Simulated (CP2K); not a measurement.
# CH4BrGeO− (SMILES C[O][GeH-][Br]): PM6

What is the energy change on altering one bond length of CH4BrGeO− at PM6? 

The calculation is run with CP2K 2026.2.

1 further run of the same task is left out (set aside as unsound or not needed).

### Step 1. The system as given

The species is CH4BrGeO− (8 atoms), meant as a singlet with charge -1. As SMILES, `C[O][GeH-][Br]`. Geometry: a GFN2-xTB relaxation, a rough one for these elements and not checked as a minimum. This is one conformer, not always the lowest.

Bond lengths: C1–O2 1.372 Å, O2–Ge3 1.929 Å, Ge3–Br4 2.482 Å, C1–H5 1.101 Å, C1–H6 1.102 Å, C1–H7 1.105 Å, Ge3–H8 1.776 Å. Angles: C1–O2–Ge3 120.6°, O2–Ge3–Br4 98.6°, O2–C1–H5 109.1°, O2–C1–H6 112.7°, O2–C1–H7 112.9°, O2–Ge3–H8 90.9°, Br4–Ge3–H8 91.6°, H5–C1–H6 107.5°, H5–C1–H7 107.3°, H6–C1–H7 107.1°.

### Step 2. The energy at PM6

Contents of mol.inp:

```
&GLOBAL
  PROJECT mol
  RUN_TYPE ENERGY
  PRINT_LEVEL MEDIUM
&END GLOBAL

&FORCE_EVAL
  METHOD QUICKSTEP
  &DFT
    CHARGE -1
    &QS
      METHOD PM6
      EPS_DEFAULT 1.0E-10
      &SE
        &COULOMB
          CUTOFF [angstrom] 50
          RC_RANGE [angstrom] 0
        &END COULOMB
        &EXCHANGE
          CUTOFF [angstrom] 50
          RC_RANGE [angstrom] 0
        &END EXCHANGE
      &END SE
    &END QS
    &POISSON
      PERIODIC NONE
      POISSON_SOLVER ANALYTIC
    &END POISSON
    &SCF
      SCF_GUESS ATOMIC
      EPS_SCF 1.0E-06
      MAX_SCF 40
      &OT
        MINIMIZER DIIS
        PRECONDITIONER FULL_SINGLE_INVERSE
      &END OT
      &OUTER_SCF
        EPS_SCF 1.0E-06
        MAX_SCF 5
      &END OUTER_SCF
    &END SCF
    &PRINT
      &MOMENTS
        PERIODIC F
        REFERENCE COM
        MAX_MOMENT 1
      &END MOMENTS
      &MO_CUBES
        NLUMO 1
        NHOMO -1
        WRITE_CUBE F
      &END MO_CUBES
      &HIRSHFELD OFF
      &END HIRSHFELD
    &END PRINT
  &END DFT
  &SUBSYS
    &CELL
      ABC 12.6 14.5 12.4
      PERIODIC NONE
    &END CELL
    &COORD
      C      0.058020     1.235460     0.161680
      O      0.518790     0.150340    -0.540670
      Ge     0.619360    -1.587000     0.290650
      Br    -1.802200    -2.129770     0.310610
      H      0.120460     2.130690    -0.476680
      H     -0.992590     1.124040     0.473670
      H      0.647910     1.440460     1.073050
      H      0.830260    -2.364210    -1.292300
    &END COORD
    &TOPOLOGY
      &CENTER_COORDINATES
      &END CENTER_COORDINATES
    &END TOPOLOGY
  &END SUBSYS
&END FORCE_EVAL
```

Launch:

```
OMP_NUM_THREADS=1 cp2k.psmp -i mol.inp -o mol.out
```

Standard output:

```text
CP2K| version string:                                       CP2K version 2026.2
[...]
 GLOBAL| Method name                                                        CP2K
[...]
 GLOBAL| Run type                                                         ENERGY
[...]
                             - Atoms:                                          8
[...]
                             - Spherical basis functions:                     25
[...]
 Number of electrons:                                                         26
[...]
     1 OT DIIS     0.80E-01    0.0     0.25533230       -24.8913674374 -2.49E+01
[...]
    14 OT DIIS     0.80E-01    0.0     0.00000082       -28.6109816422 -3.60E-10
  *** SCF run converged in    14 steps ***
  Core-core repulsion energy [eV]:                           1291.76614951663555
  Core Hamiltonian energy [eV]:                             -1275.45589759602512
  Two-electron integral energy [eV]:                        -1589.70931180079765
  Electronic energy [eV]:                                   -2070.31055349642429
  Total energy [eV]:                                         -778.54440397978829
  Atomic reference energy [eV]:                               775.02141826381171
  Heat of formation [kcal/mol]:                               -81.24198705116402
[...]
 SE_DIPOLE| Moment [Debye]          0.96512599      -0.04038650      -0.18361282
 SE_DIPOLE| Derivative [a.u.]       0.00000000       0.00000000       0.00000000
 *** WARNING in qs_scf_post_se.F:140 :: Printing of MO cube files not ***
 *** implemented for Semi-Empirical method.                           ***
 ENERGY| Total FORCE_EVAL ( QS ) energy [hartree]            -28.610981642236702
[...]
```

Wall time 2 s (1 thread of Intel Xeon Platinum 8259CL at 2.50GHz (Skylake/Cascade Lake), shared host); peak memory 0.19 GiB.

### Step 3. The distorted shape at the same level

Contents of calc.inp:

```
&GLOBAL
  PROJECT_NAME calc
  RUN_TYPE ENERGY
  PRINT_LEVEL MEDIUM
&END

&FORCE_EVAL
  METHOD QS
  &DFT
    CHARGE -1
    &QS
      METHOD PM6
      EPS_DEFAULT 1.0E-10
      &SE
        &COULOMB
          CUTOFF [angstrom] 50
          RC_RANGE [angstrom] 0
        &END
        &EXCHANGE
          CUTOFF [angstrom] 50
          RC_RANGE [angstrom] 0
        &END
      &END
    &END
    &POISSON
      PERIODIC NONE
      POISSON_SOLVER ANALYTIC
    &END
    &SCF
      SCF_GUESS ATOMIC
      EPS_SCF 1.0E-06
      MAX_SCF 40
      &OT
        MINIMIZER DIIS
        PRECONDITIONER FULL_SINGLE_INVERSE
      &END
      &OUTER_SCF
        EPS_SCF 1.0E-06
        MAX_SCF 5
      &END
    &END
    &PRINT
      &MOMENTS
        PERIODIC F
        REFERENCE COM
        MAX_MOMENT 1
      &END
      &MO_CUBES
        NLUMO 1
        NHOMO -1
        WRITE_CUBE F
      &END
      &HIRSHFELD OFF
      &END
    &END
  &END
  &SUBSYS
    &CELL
      ABC 12.4 14.5 12.4
      PERIODIC NONE
    &END
    &COORD
      C     -0.184088     1.181194     0.163676
      O      0.276682     0.096074    -0.538674
      Ge     0.377252    -1.641266     0.292646
      Br    -1.802200    -2.129770     0.310610
      H     -0.121648     2.076424    -0.474684
      H     -1.234698     1.069774     0.475666
      H      0.405802     1.386194     1.075046
      H      0.588152    -2.418476    -1.290304
    &END
    &TOPOLOGY
      &CENTER_COORDINATES
      &END
    &END
  &END
&END
```

Launch:

```
OMP_NUM_THREADS=1 cp2k.psmp -i calc.inp > calc.out 2>&1
```

Standard output:

```text
CP2K| version string:                                       CP2K version 2026.2
[...]
 GLOBAL| Method name                                                        CP2K
[...]
 GLOBAL| Run type                                                         ENERGY
[...]
                             - Atoms:                                          8
[...]
                             - Spherical basis functions:                     25
[...]
 Number of electrons:                                                         26
[...]
     1 OT DIIS     0.80E-01    0.0     0.25552480       -24.8655892038 -2.49E+01
[...]
    14 OT DIIS     0.80E-01    0.0     0.00000065       -28.6018443877 -2.53E-10
  *** SCF run converged in    14 steps ***
  Core-core repulsion energy [eV]:                           1317.90485112786428
  Core Hamiltonian energy [eV]:                             -1274.23678281044158
  Two-electron integral energy [eV]:                        -1643.92766991277972
  Electronic energy [eV]:                                   -2096.20061776683133
  Total energy [eV]:                                         -778.29576663896694
  Atomic reference energy [eV]:                               775.02141826381171
  Heat of formation [kcal/mol]:                               -75.50827330607584
[...]
 SE_DIPOLE| Moment [Debye]          2.71422177       0.45939855      -0.13155034
 SE_DIPOLE| Derivative [a.u.]       0.00000000       0.00000000       0.00000000
 *** WARNING in qs_scf_post_se.F:140 :: Printing of MO cube files not ***
 *** implemented for Semi-Empirical method.                           ***
 ENERGY| Total FORCE_EVAL ( QS ) energy [hartree]            -28.601844387691617
[...]
```

It took 2.5 s on 1 thread of Intel Xeon Platinum 8259CL at 2.50GHz (Skylake/Cascade Lake), shared host; peak memory 0.19 GiB.

### Step 4. Outcome

Level: PM6.

| quantity | value |
| --- | --- |
| first shape: total energy | -28.61098 Eh |
| first shape: heat of formation | -81.2 kcal/mol |
| distorted shape: total energy | -28.60184 Eh |
| distorted shape: heat of formation | -75.5 kcal/mol |
| energy change with the Ge3–Br4 bond shortened from 2.482 to 2.234 Å | 0.249 eV |

With the Ge3–Br4 bond shortened from 2.482 to 2.234 Å the energy rises by 0.25 eV (5.7 kcal/mol). The first shape isn't relaxed at this level, so the change isn't measured from a minimum.
